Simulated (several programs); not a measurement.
**Many methods on one cell: SbSI (Janus 1T monolayer)**

SbSI (Janus 1T monolayer), relaxed with r2SCAN in the unnamed code, was computed with several methods. The sheet's in-plane cell has a = 4.064 Å, b = 4.064 Å (γ = 120.0°), and its outermost atoms lie 3.44 Å apart along the normal. Around Sb lie 3 S at 2.68 Å and 3 I at 3.17 Å; around S lie 3 Sb at 2.68 Å; around I lie 3 Sb at 3.17 Å. All values are calculated for a non-magnetic cell, which may be hypothetical.

```yaml
crystal:
  lattice:
    - [4.06380, 0.00000, 0.00000]
    - [-2.03190, 3.51936, 0.00000]
    - [0.00000, 0.00000, 30.11886]
  atoms:
    - { symbol: Sb, position: [0.00000, 0.00000, 0.30804] }
    - { symbol: S, position: [0.33333, 0.66667, 0.35130] }
    - { symbol: I, position: [0.66667, 0.33333, 0.23711] }
```
Periodic in the plane only; c spans the vacuum.

Gaps and times are for a single point on this cell. Times are rough, from shared hosts (Arm Neoverse V2), and each method has its own mesh and cell size. PM6 (MOPAC), PM7 (MOPAC), GFN1-xTB (tblite), GFN2-xTB (tblite) treat a cluster of cells at its zone centre, which samples few k points: where these miss a band edge, the gap comes out too large for that reason alone. Gaps from k meshes are read at a limited set of points (mesh, symmetry points, PBE's band edges), so each method's own least gap may be somewhat smaller. xTB and the PM methods were fitted mostly to molecules, and can miss a solid's gap by electronvolts. Minimal bases can be far off for gaps. Times of the plane-wave rungs are withheld (a dash), since they come from other jobs, hosts and meshes; the meshes of hybrids and Hartree-Fock don't converge their gaps to the digits shown. GLLB-SC's gap includes the derivative discontinuity. d marks a direct gap, i an indirect one (no mark: not told apart).

```
                          method              kind  gap (eV)  atoms computed  processor time
               GFN1-xTB (tblite)     tight binding      3.16         cluster               –
               GFN2-xTB (tblite)     tight binding      1.74         cluster               –
                     PM6 (MOPAC)    semi-empirical      4.47         cluster               –
                     PM7 (MOPAC)    semi-empirical      5.68         cluster               –
          PBE/single zeta (GPAW)       small basis    1.52 i               3               –
light PBE (260 eV, its own mesh)  light plane-wave    1.59 i               3           5.9 s
                             PBE         semilocal    1.58 i               3               –
                             LDA         semilocal    1.48 i               3               –
                          r2SCAN         semilocal    1.82 i               3               –
                  GLLB-SC (GPAW)   model potential      2.66               3               –
                         PBE+SOC         semilocal    1.31 i               3               –
                           HSE06            hybrid    2.13 i               3               –
                            PBE0            hybrid    2.76 i               3               –
                         r2SCANh            hybrid    2.25 i               3               –
                         r2SCAN0            hybrid    2.91 i               3               –
```

Against HSE06 (2.13 eV) the nearest gap at the points sampled is that of r2SCANh (+0.12 eV) and the farthest that of PM7 (MOPAC) (+3.55 eV). HSE06 is only a yardstick of convenience, and nearness to it can be luck.

Only the rows marked +SOC include spin-orbit coupling.
